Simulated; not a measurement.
# Ba2HfC2: from a guess to a relaxed structure, part 2 of 3

The task: take a trial cell of Ba2HfC2 to zero force and stress.

DFT PBE, scalar-relativistic, plane waves, PAW. The steps go on from the part before.

**3. Coarse relaxation**

input.yaml

```yaml
crystal:
  lattice:
    - [4.65147747, 0.0, 0.0]
    - [0.0, 4.65147747, 0.0]
    - [0.0, 0.0, 6.26561769]
  atoms:
    - { symbol: Ba, position: [0.0, 0.5, 0.5] }
    - { symbol: Ba, position: [0.5, 0.0, 0.5] }
    - { symbol: Hf, position: [0.0, 0.0, 0.0] }
    - { symbol: C, position: [0.5, 0.5, 0.19906604] }
    - { symbol: C, position: [0.5, 0.5, 0.80093396] }
basis:
  ecutwfc: 420
kpoints:
  mp_grid: { grid: [4, 4, 4] }
hamiltonian:
  xc: pbe
scf:
  occupations: { method: gaussian, width: 0.1 }
  lower_state_search: "off"
output:
  forces: true
  stress: true
  eigenvalues: true
relax:
  adjacent_minimum: "off"
  f_tol: 0.04
  max_steps: 70
  cell: { stress_tol: 0.4 }
```

Run with:

```
$ dft run input.yaml --threads 1 --pin off --max-ram 2560MiB --backend cpu --events-out ev --progress --plain --runs-dir out
```

The program printed:

```text
Warning: RAYON_NUM_THREADS=1 ignored (pool sized by the plan → 1); use --threads N
Engine: dft, aarch64-unknown-linux-gnu
Pseudopotentials: kind: paw
Pseudopotential: Ba, paw, valence charge 10, recommended cutoff 420 eV (normal), Ba.paw
Pseudopotential: Hf, paw, valence charge 26, recommended cutoff 420 eV (normal), Hf.paw
Pseudopotential: C, paw, valence charge 4, recommended cutoff 420 eV (normal), C.paw
Functional definition: PBE
  parameter kappa = 0.804
  parameter beta = 0.06672455060314922
  exchange = pbe_x(kappa = kappa, mu = beta*pi^2/3)
  correlation = pbe_c(beta = beta)
Crystal: 5 atoms, lattice volume = 135.564 Å³
Basis set: ecut = 420 eV, 2645 PW (Γ), exchange–correlation on 64×64×90 points (8 copies of the dense FFT grid, shifted against one another)
Bands: 33, of which v1, the nominal top of the filled ones, is band 27 counted from 1 (26 counted from 0)
Symmetry: 16 space group operations
Space group: P4/mmm (ITA 123), of the structure as read, at distance tolerance 5.1e-5 Å
k-points: 18 of 64
Non-local potential: Ba, projectors of the file, l = 0: 3, l = 1: 2, l = 2: 2, l = 3: 2
Non-local potential: Hf, projectors of the file, l = 0: 3, l = 1: 2, l = 2: 2, l = 3: 3
Non-local potential: C, projectors of the file, l = 0: 2, l = 1: 2, l = 2: 1
PAW form: soft (Blöchl's): semilocal exchange-correlation on the pseudo side does not see the compensation charge
PAW one-centre angular grid: Ba, 194 points (default); XC on 64 Gauss nodes
PAW one-centre angular grid: Hf, 590 points (default); XC on 64 Gauss nodes
PAW one-centre angular grid: C, 110 points (default); XC on 64 Gauss nodes
Initial density: superposition of atomic densities (neutral atoms: chi_scale 0, normalization atom), corrected by the library's trained network
Initial wavefunctions: pseudopotential atomic-orbital guess
Functional: x = pbe(κ = 0.804, μ = 0.2195149727645171), c = pbe(β = 0.06672455060314922)
SCF iter   1: F=—  HF=-28112.516918 eV  |F-HF|=—  |Δ(HF+E_count)|=         —  Δρ=8.20e-3  dr2=2.67e-1  ethr=1.77e-3  ⟨swp⟩=6.7  Hψ=2608  notcnv=0
preconditioner: auto → Kerker (q_TF=auto, 2.340 Å⁻¹)  [metal: Δε(μ)=0.065 eV  Ē_g=10.629 eV  σ=0.100 eV  W_gap=0.32  n_scr=28 (ndim 8)  ℏωp=20.7 eV  f_vac=0.000  D(μ)=3.05/eV (n_scr^D=20)]
SCF iter   2: F=—  HF=-28112.497599 eV  |F-HF|=—  |Δ(HF+E_count)|=   1.93e-2  Δρ=3.59e-3  dr2=5.29e-2  ethr=4.94e-4  ⟨swp⟩=1.1  Hψ=740  notcnv=0  defer=1
SCF iter   3: F=—  HF=-28112.493508 eV  |F-HF|=—  |Δ(HF+E_count)|=   4.09e-3  Δρ=9.32e-4  dr2=2.27e-3  ethr=9.79e-5  ⟨swp⟩=1.9  Hψ=896  notcnv=0  defer=1
SCF iter   4: F=—  HF=-28112.493781 eV  |F-HF|=—  |Δ(HF+E_count)|=   2.74e-4  Δρ=6.11e-4  dr2=5.51e-4  ethr=4.20e-6  ⟨swp⟩=2.4  Hψ=1071  notcnv=0  defer=1
SCF iter   5: F=—  HF=-28112.493443 eV  |F-HF|=—  |Δ(HF+E_count)|=   3.38e-4  Δρ=2.18e-4  dr2=1.13e-4  ethr=1.02e-6  ⟨swp⟩=2.3  Hψ=1067  notcnv=0  defer=1
SCF iter   6: F=—  HF=-28112.493431 eV  |F-HF|=—  |Δ(HF+E_count)|=   1.21e-5  Δρ=7.17e-5  dr2=1.40e-5  ethr=2.09e-7  ⟨swp⟩=2.0  Hψ=1002  notcnv=0  defer=1
SCF iter   7: F=—  HF=-28112.493517 eV  |F-HF|=—  |Δ(HF+E_count)|=   8.52e-5  Δρ=2.01e-5  dr2=1.73e-6  ethr=2.59e-8  ⟨swp⟩=2.0  Hψ=1085  notcnv=0  defer=7
SCF iter   8: F=—  HF=-28112.493517 eV  |F-HF|=—  |Δ(HF+E_count)|=   6.59e-8  Δρ=6.06e-6  dr2=1.23e-7  ethr=3.21e-9  ⟨swp⟩=2.2  Hψ=928  notcnv=0  defer=7
SCF iter   9: F=-28112.493517 eV  HF=-28112.493517 eV  |F-HF|=4.57e-9  |Δ(HF+E_count)|=   1.55e-8  Δρ=1.88e-6  dr2=1.11e-8  ethr=1.85e-10  ⟨swp⟩=9.2  Hψ=2711  notcnv=0
SCF 1 converged in 9 iterations: F = -28112.493517 eV  dr2 = 1.11e-8
relax step   1: F+E_penalty+E_count = -28112.49351666 eV  Δ(F+E_penalty+E_count) = +0.000e0 eV  max|allowed force component| = 1.674e0 eV/Å  Δτ_max = 0.0000 Å  P = -7.907 GPa  Ω = 135.564 Å³  (9 SCF iters, dr2 threshold 1.00e-7 eV, accepted)
Crystal: 5 atoms, lattice volume = 122.081 Å³
Basis set: ecut = 420 eV, 2405 PW (Γ), exchange–correlation on 64×64×90 points (8 copies of the dense FFT grid, shifted against one another)
Initial density: handed on by an earlier stage of this run
Initial wavefunctions: those handed on with the density
iter 1 solved again at ethr=1.44e-3 eV; its pass at ethr=3.10e-3 eV (dr2=7.79e-1 eV) is discarded
SCF iter   1: F=—  HF=-28114.348801 eV  |F-HF|=—  |Δ(HF+E_count)|=         —  Δρ=1.46e-2  dr2=7.86e-1  ethr=1.44e-3  ⟨swp⟩=1.1  Hψ=3418  notcnv=0
preconditioner: auto → Kerker (q_TF=auto, 2.381 Å⁻¹)  [metal: Δε(μ)=0.063 eV  Ē_g=10.831 eV  σ=0.100 eV  W_gap=0.33  n_scr=28 (ndim 8)  ℏωp=21.8 eV  f_vac=0.000  D(μ)=2.85/eV (n_scr^D=18)]
SCF iter   2: F=—  HF=-28114.250202 eV  |F-HF|=—  |Δ(HF+E_count)|=   9.86e-2  Δρ=8.51e-3  dr2=2.92e-1  ethr=1.44e-3  ⟨swp⟩=1.2  Hψ=598  notcnv=0
SCF iter   3: F=—  HF=-28114.194631 eV  |F-HF|=—  |Δ(HF+E_count)|=   5.56e-2  Δρ=2.25e-3  dr2=1.46e-2  ethr=5.41e-4  ⟨swp⟩=2.2  Hψ=1109  notcnv=0
SCF iter   4: F=—  HF=-28114.184618 eV  |F-HF|=—  |Δ(HF+E_count)|=   1.00e-2  Δρ=1.60e-3  dr2=5.25e-3  ethr=2.70e-5  ⟨swp⟩=2.0  Hψ=1190  notcnv=0  defer=2
SCF iter   5: F=—  HF=-28114.183633 eV  |F-HF|=—  |Δ(HF+E_count)|=   9.85e-4  Δρ=4.07e-4  dr2=2.50e-4  ethr=9.72e-6  ⟨swp⟩=2.0  Hψ=782  notcnv=0  defer=2
SCF iter   6: F=—  HF=-28114.183699 eV  |F-HF|=—  |Δ(HF+E_count)|=   6.67e-5  Δρ=1.48e-4  dr2=3.16e-5  ethr=4.64e-7  ⟨swp⟩=2.4  Hψ=1074  notcnv=0  defer=2
SCF iter   7: F=—  HF=-28114.183704 eV  |F-HF|=—  |Δ(HF+E_count)|=   4.37e-6  Δρ=3.12e-5  dr2=2.11e-6  ethr=5.85e-8  ⟨swp⟩=2.0  Hψ=1068  notcnv=0  defer=2
SCF iter   8: F=—  HF=-28114.183705 eV  |F-HF|=—  |Δ(HF+E_count)|=   1.15e-6  Δρ=1.51e-5  dr2=4.26e-7  ethr=9.26e-10  ⟨swp⟩=9.6  Hψ=2929  notcnv=0
SCF iter   9: F=-28114.183705 eV  HF=-28114.183705 eV  |F-HF|=2.00e-8  |Δ(HF+E_count)|=   1.27e-7  Δρ=3.88e-6  dr2=3.03e-8  ethr=7.90e-10  ⟨swp⟩=4.6  Hψ=2182  notcnv=0
SCF 2 converged in 9 iterations: F = -28114.183705 eV  dr2 = 3.03e-8
relax step   2: F+E_penalty+E_count = -28114.18370465 eV  Δ(F+E_penalty+E_count) = -1.690e0 eV  max|allowed force component| = 3.587e0 eV/Å  Δτ_max = 0.1950 Å  P = -7.528 GPa  Ω = 122.081 Å³  energy of the carried Pulay correction = +6.547e-3 eV  (9 SCF iters, dr2 threshold 5.00e-7 eV, accepted)
Crystal: 5 atoms, lattice volume = 116.543 Å³
Basis set: ecut = 420 eV, 2339 PW (Γ), exchange–correlation on 64×64×90 points (8 copies of the dense FFT grid, shifted against one another)
iter 1 solved again at ethr=7.97e-4 eV; its pass at ethr=3.10e-3 eV (dr2=4.30e-1 eV) is discarded
SCF iter   1: F=—  HF=-28116.297187 eV  |F-HF|=—  |Δ(HF+E_count)|=         —  Δρ=1.66e-2  dr2=4.29e-1  ethr=7.97e-4  ⟨swp⟩=1.0  Hψ=3242  notcnv=0
preconditioner: auto → Kerker (q_TF=auto, 2.400 Å⁻¹)  [metal: Δε(μ)=0.024 eV  Ē_g=11.086 eV  σ=0.100 eV  W_gap=0.14  n_scr=28 (ndim 8)  ℏωp=22.3 eV  f_vac=0.000  D(μ)=3.85/eV (n_scr^D=28)]
SCF iter   2: F=—  HF=-28116.234769 eV  |F-HF|=—  |Δ(HF+E_count)|=   6.24e-2  Δρ=9.89e-3  dr2=2.02e-1  ethr=7.95e-4  ⟨swp⟩=1.2  Hψ=597  notcnv=0
SCF iter   3: F=—  HF=-28116.182474 eV  |F-HF|=—  |Δ(HF+E_count)|=   5.23e-2  Δρ=1.86e-3  dr2=4.44e-3  ethr=3.73e-4  ⟨swp⟩=2.1  Hψ=973  notcnv=0
SCF iter   4: F=—  HF=-28116.183068 eV  |F-HF|=—  |Δ(HF+E_count)|=   5.94e-4  Δρ=8.55e-4  dr2=1.88e-3  ethr=8.23e-6  ⟨swp⟩=2.0  Hψ=1185  notcnv=0  defer=1
SCF iter   5: F=—  HF=-28116.182348 eV  |F-HF|=—  |Δ(HF+E_count)|=   7.20e-4  Δρ=3.47e-4  dr2=2.12e-4  ethr=3.49e-6  ⟨swp⟩=2.0  Hψ=1068  notcnv=0  defer=1
SCF iter   6: F=—  HF=-28116.182356 eV  |F-HF|=—  |Δ(HF+E_count)|=   8.32e-6  Δρ=1.01e-4  dr2=1.97e-5  ethr=3.93e-7  ⟨swp⟩=2.0  Hψ=975  notcnv=0  defer=1
SCF iter   7: F=—  HF=-28116.182361 eV  |F-HF|=—  |Δ(HF+E_count)|=   4.72e-6  Δρ=2.48e-5  dr2=1.01e-6  ethr=3.65e-8  ⟨swp⟩=2.1  Hψ=858  notcnv=0  defer=1
SCF iter   8: F=-28116.182361 eV  HF=-28116.182361 eV  |F-HF|=1.43e-7  |Δ(HF+E_count)|=   1.37e-7  Δρ=1.05e-5  dr2=2.38e-7  ethr=9.26e-10  ⟨swp⟩=9.3  Hψ=3182  notcnv=0
the search or the solves at the SCF's close seem to have found levels that the self-consistency loop had missed (the run counts 1). By its estimate they hold under 1e-12 electrons; where the run keeps them, the occupations were computed again with them
SCF 3 converged in 8 iterations: F = -28116.182361 eV  dr2 = 2.38e-7
relax step   3: F+E_penalty+E_count = -28116.18236107 eV  Δ(F+E_penalty+E_count) = -1.999e0 eV  max|allowed force component| = 4.977e0 eV/Å  Δτ_max = 0.1987 Å  P = -6.765 GPa  Ω = 116.543 Å³  energy of the carried Pulay correction = +9.439e-3 eV  (8 SCF iters, dr2 threshold 5.00e-7 eV, accepted)
[... from here on, the SCF cycles and remarks between the steps are left out ...]
relax step   4: F+E_penalty+E_count = -28116.70766291 eV  Δ(F+E_penalty+E_count) = -5.253e-1 eV  max|allowed force component| = 8.732e0 eV/Å  Δτ_max = 0.1964 Å  P = +3.722 GPa  Ω = 113.528 Å³  energy of the carried Pulay correction = +1.107e-2 eV  (8 SCF iters, dr2 threshold 5.00e-7 eV, accepted)
relax step   5: F+E_penalty+E_count = -28116.95911716 eV  Δ(F+E_penalty+E_count) = -2.515e-1 eV  max|allowed force component| = 3.894e0 eV/Å  Δτ_max = 0.1647 Å  P = +0.581 GPa  Ω = 106.089 Å³  energy of the carried Pulay correction = +1.526e-2 eV  (8 SCF iters, dr2 threshold 5.00e-7 eV, accepted)
relax step   6: F+E_penalty+E_count = -28117.23084184 eV  Δ(F+E_penalty+E_count) = -2.717e-1 eV  max|allowed force component| = 1.949e0 eV/Å  Δτ_max = 0.0449 Å  P = -0.417 GPa  Ω = 112.160 Å³  energy of the carried Pulay correction = +1.182e-2 eV  (8 SCF iters, dr2 threshold 5.00e-7 eV, accepted)
relax step   7: F+E_penalty+E_count = -28117.33879905 eV  Δ(F+E_penalty+E_count) = -1.080e-1 eV  max|allowed force component| = 2.720e0 eV/Å  Δτ_max = 0.0317 Å  P = +2.140 GPa  Ω = 117.425 Å³  energy of the carried Pulay correction = +8.970e-3 eV  (8 SCF iters, dr2 threshold 5.00e-7 eV, accepted)
relax step   8: F+E_penalty+E_count = -28117.44586403 eV  Δ(F+E_penalty+E_count) = -1.071e-1 eV  max|allowed force component| = 1.629e0 eV/Å  Δτ_max = 0.0229 Å  P = +1.148 GPa  Ω = 121.015 Å³  energy of the carried Pulay correction = +7.094e-3 eV  (7 SCF iters, dr2 threshold 5.00e-7 eV, accepted)
relax step   9: F+E_penalty+E_count = -28117.51410681 eV  Δ(F+E_penalty+E_count) = -6.824e-2 eV  max|allowed force component| = 9.159e-1 eV/Å  Δτ_max = 0.0392 Å  P = +0.446 GPa  Ω = 126.482 Å³  energy of the carried Pulay correction = +4.336e-3 eV  (8 SCF iters, dr2 threshold 5.00e-7 eV, accepted)
relax step  10: F+E_penalty+E_count = -28117.52043668 eV  Δ(F+E_penalty+E_count) = -6.330e-3 eV  max|allowed force component| = 1.073e-1 eV/Å  Δτ_max = 0.0073 Å  P = -0.087 GPa  Ω = 126.304 Å³  energy of the carried Pulay correction = +4.424e-3 eV  (6 SCF iters, dr2 threshold 5.00e-7 eV, accepted)
relax step  11: F+E_penalty+E_count = -28117.52057905 eV  Δ(F+E_penalty+E_count) = -1.424e-4 eV  max|allowed force component| = 2.996e-3 eV/Å  Δτ_max = 0.0009 Å  P = -0.011 GPa  Ω = 126.217 Å³  energy of the carried Pulay correction = +4.467e-3 eV  (4 SCF iters, dr2 threshold 5.00e-7 eV, accepted)
Basis set: ecut = 420 eV, 2485 PW (Γ), exchange–correlation on 72×72×72 points (8 copies of the dense FFT grid, shifted against one another)
Initial wavefunctions: pseudopotential atomic-orbital guess (no wavefunctions were taken with the density)
iter 1 solved again at ethr=4.28e-7 eV; its pass at ethr=3.10e-3 eV (dr2=2.31e-4 eV) is discarded
SCF iter   1: F=—  HF=-28117.533350 eV  |F-HF|=—  |Δ(HF+E_count)|=         —  Δρ=4.21e-4  dr2=4.23e-5  ethr=4.28e-7  ⟨swp⟩=3.4  Hψ=4349  notcnv=0
preconditioner: auto → Kerker (q_TF=auto, 2.368 Å⁻¹)  [metal: Δε(μ)=0.066 eV  Ē_g=10.848 eV  σ=0.100 eV  W_gap=0.35  n_scr=26 (ndim 8)  ℏωp=21.4 eV  f_vac=0.000  D(μ)=5.09/eV (n_scr^D=32)]
SCF iter   2: F=—  HF=-28117.533502 eV  |F-HF|=—  |Δ(HF+E_count)|=   1.52e-4  Δρ=2.24e-4  dr2=9.62e-6  ethr=7.83e-8  ⟨swp⟩=2.0  Hψ=964  notcnv=0
SCF iter   3: F=—  HF=-28117.533541 eV  |F-HF|=—  |Δ(HF+E_count)|=   3.88e-5  Δρ=7.06e-5  dr2=1.19e-6  ethr=1.78e-8  ⟨swp⟩=2.0  Hψ=1032  notcnv=0
SCF iter   4: F=—  HF=-28117.533543 eV  |F-HF|=—  |Δ(HF+E_count)|=   2.47e-6  Δρ=2.11e-5  dr2=2.20e-7  ethr=2.20e-9  ⟨swp⟩=2.0  Hψ=1061  notcnv=0
SCF iter   5: F=—  HF=-28117.533544 eV  |F-HF|=—  |Δ(HF+E_count)|=   3.92e-7  Δρ=3.26e-6  dr2=2.56e-8  ethr=4.07e-10  ⟨swp⟩=2.0  Hψ=1075  notcnv=0
SCF iter   6: F=-28117.533544 eV  HF=-28117.533544 eV  |F-HF|=9.97e-10  |Δ(HF+E_count)|=   1.42e-9  Δρ=8.68e-7  dr2=2.75e-9  ethr=5.93e-12  ⟨swp⟩=4.2  Hψ=2898  notcnv=0
SCF 12 converged in 6 iterations: F = -28117.533544 eV  dr2 = 2.75e-9
relax step  12: F+E_penalty+E_count = -28117.53354388 eV  Δ(F+E_penalty+E_count) = -1.296e-2 eV  max|allowed force component| = 1.502e-2 eV/Å  Δτ_max = 0.0000 Å  P = +0.093 GPa  Ω = 126.217 Å³  stress off target by 1.85e-1 GPa  SCF on the basis re-selected at this cell (its energy is not comparable with the rows above)  (6 SCF iters)
basis re-selected at this cell: Δ(F+E_penalty+E_count) = -1.296e-2 eV, ΔP = +0.105 GPa vs the last step (what re-selecting the basis moved, of the pressure what is left beyond the Pulay correction that the steps carried, after the strain that the cell walked since its last selection, with what the two solves' SCF thresholds leave and, on support functions, any second-order correction that the steps lacked; it is no measure of the basis error at this ecutwfc). The dense FFT grid was sized anew with the basis: this SCF ran on 36×36×36 points, the steps before it on 32×32×45, so part of this shift can come from that change (see relax.cell in the input reference). This SCF's stress stands 1.85e-1 GPa from its target on what of the cell is left free (relax.cell.stress_tol is 4.00e-1 GPa) and its largest allowed force component is 1.50e-2 eV/Å (relax.f_tol is 4.00e-2 eV/Å): within both
SCF converged after 6 iterations
Free energy (F): -28117.533544 eV
Harris-Foulkes:  -28117.533544 eV  (|F-HF|=9.97e-10)
Internal energy: -28117.508119 eV  (E = F + TS)
E sigma→0 (E₀):  -28117.520831 eV
Entropy (-TS):   -0.025425 eV (-5.085 meV/atom)
Fermi energy:    10.595504 eV
--- Per-component energies (eV) ---
  E_band       = -258.875516
  E_kinetic    = 933.006829
  E_local      = -7975.817908  (includes V_loc(G=0)·N_el)
  E_nonlocal   = -1073.428753
  E_hartree    = 3585.927272
  E_xc         = -729.550049
  E_vxc        = -652.777437  (∫ρ·V_xc dr)
  E_paw        = -17576.888603  (= ΣΔE_a)
  E_vpaw       = 1338.285843  (= ΣTr[D̂ρ^β])
  E_aug_tail   = 0.000007  (compensation charges beyond the density's cutoff)
  E_ewald      = -5280.756913
  E_smearing   = -0.025425  (= −TS)
  E_closure    = 0.000000  (closes the sum)
  Σ components = -28117.533544   (vs F -28117.533544, Δ=0.00e0)
--- Forces (eV/Å), atoms counted from 1 ---
  atom   1  Ba     0.00000000     0.00000000     0.00000000
  atom   2  Ba    -0.00000000     0.00000000     0.00000000
  atom   3  Hf    -0.00000000     0.00000000     0.00000000
  atom   4  C      0.00000000     0.00000000    -0.01502265
  atom   5  C     -0.00000000    -0.00000000     0.01502265
  max |Σ_I F_I| component: 8.68e-30 eV/Å
--- Stress (GPa, compression-positive) ---
        0.185127       0.000000      -0.000000
        0.000000       0.185127       0.000000
       -0.000000       0.000000      -0.089845
  P = ⅓ Tr σ = 0.0935 GPa (0.935 kbar)
--- Band table (eV; the first three rows and the last of 18) ---
  k-point 0: bands = ["-52.3971", "-21.1282", "-21.1282", "-20.8066", "-17.3351", "-16.9688", "-3.4739", "-3.1885", "-3.1885", "-2.6755", "-2.4800", "-2.4800", "-2.4001", "-2.3667", "-2.3183", "-2.3183", "-2.3031", "-2.1063", "-1.8283", "-1.8283", "5.6063", "6.4247", "7.2322", "7.3699", "7.3699", "9.3050", "9.7046", "9.7046", "9.8232", "10.2557", "12.8211", "12.8211", "13.0055"]
  k-point 1: bands = ["-52.3971", "-21.1280", "-21.1280", "-20.8102", "-17.3271", "-16.9669", "-3.6992", "-3.1850", "-3.1850", "-2.4792", "-2.4792", "-2.4623", "-2.3865", "-2.3668", "-2.3187", "-2.3187", "-2.3035", "-2.1796", "-1.8311", "-1.8311", "4.7778", "7.0260", "7.0260", "7.4691", "7.9105", "9.6979", "10.3564", "10.4185", "10.4185", "10.5341", "12.3843", "12.7896", "13.2817"]
  k-point 2: bands = ["-52.3971", "-21.1278", "-21.1278", "-20.8138", "-17.3191", "-16.9649", "-3.8660", "-3.1815", "-3.1815", "-2.4785", "-2.4785", "-2.3669", "-2.3545", "-2.3193", "-2.3193", "-2.3117", "-2.2977", "-2.2697", "-1.8335", "-1.8335", "4.3407", "6.7647", "6.7647", "8.2552", "9.2380", "9.6008", "11.0179", "11.2797", "11.3596", "11.5398", "11.5398", "11.5675", "12.4904"]
  k-point 17: bands = ["-52.3971", "-21.1296", "-21.1296", "-20.8093", "-17.1431", "-17.1431", "-3.5236", "-3.4549", "-3.4447", "-2.5418", "-2.5418", "-2.4564", "-2.4564", "-2.3654", "-2.3644", "-2.3113", "-2.3096", "-2.3096", "-1.6494", "-1.6378", "5.5158", "7.2429", "7.2429", "7.4219", "7.8146", "9.7870", "9.7870", "11.2525", "11.5433", "12.0027", "12.2860", "12.2860", "13.2916"]
--- Relaxed structure (11 steps of the walk, 11 accepted, 1 SCFs on fresh bases) ---
  F+E_penalty+E_count = -28117.53354388 eV   max|allowed force component| = 1.502e-2 eV/Å   (the final SCF, on the basis selected at the relaxed cell)
  cell:  # Å, volume = 126.2167 Å³
    - [5.052747418121326, 4.1580597131460585e-33, -1.1226030598529166e-33]
    - [4.3324475385991035e-33, 5.052747418121325, -6.485047259035137e-34]
    - [1.3214197252169986e-34, -8.735466760563836e-34, 4.9438072753949385]
  atoms:
    - { symbol: Ba, position: [6.223189463333552e-33, 0.49999999999999994, 0.49999999999999994] }
    - { symbol: Ba, position: [0.5, -3.7949988493708124e-34, 0.49999999999999994] }
    - { symbol: Hf, position: [8.138262632637394e-33, 6.46301372403928e-35, 2.2149113614071234e-19] }
    - { symbol: C, position: [0.5, 0.49999999999999994, 0.1298721172445374] }
    - { symbol: C, position: [0.5, 0.49999999999999994, 0.8701278827554624] }
```

It took 2.7 min on 1 thread of Arm Neoverse N1, shared host; peak memory 0.43 GiB.

Relaxation path:

| step | energy from step 1 (eV/cell) | largest force component (eV/Å) | pressure (GPa) | volume (Å³) |
| --- | --- | --- | --- | --- |
| 1 | 0.0000 | 1.6745 | -7.91 | 135.56 |
| 2 | -1.6902 | 3.5872 | -7.53 | 122.08 |
| 3 | -3.6888 | 4.9774 | -6.77 | 116.54 |
| 4 | -4.2141 | 8.7318 | 3.72 | 113.53 |
| 5 | -4.4656 | 3.8936 | 0.58 | 106.09 |
| 6 | -4.7373 | 1.9488 | -0.42 | 112.16 |
| 7 | -4.8453 | 2.7205 | 2.14 | 117.42 |
| 8 | -4.9523 | 1.6289 | 1.15 | 121.01 |
| 9 | -5.0206 | 0.9159 | 0.45 | 126.48 |
| 10 | -5.0269 | 0.1073 | -0.09 | 126.30 |
| 11 | -5.0271 | 0.0030 | -0.01 | 126.22 |
| 12 | -5.0400 | 0.0150 | 0.09 | 126.22 |

Step 1 is the start. Step 12 repeats the geometry before it on a plane-wave basis chosen anew for that cell, so its energy need not be comparable with the rows above.

|  | before | after | change |
| --- | --- | --- | --- |
| a (Å) | 4.651 | 5.053 | +8.6 % |
| b (Å) | 4.651 | 5.053 | +8.6 % |
| c (Å) | 6.266 | 4.944 | -21.1 % |
| volume (Å³/atom) | 27.11 | 25.24 | -6.9 % |
| shortest distance (Å) | 2.495 | 1.284 | -48.5 % |
| space group (0.01 Å) | P4/mmm | P4/mmm | same |

Forces and stress were held to the start's 16 operations: a distortion of lower symmetry was not tested.

[end of part 2 of 3]
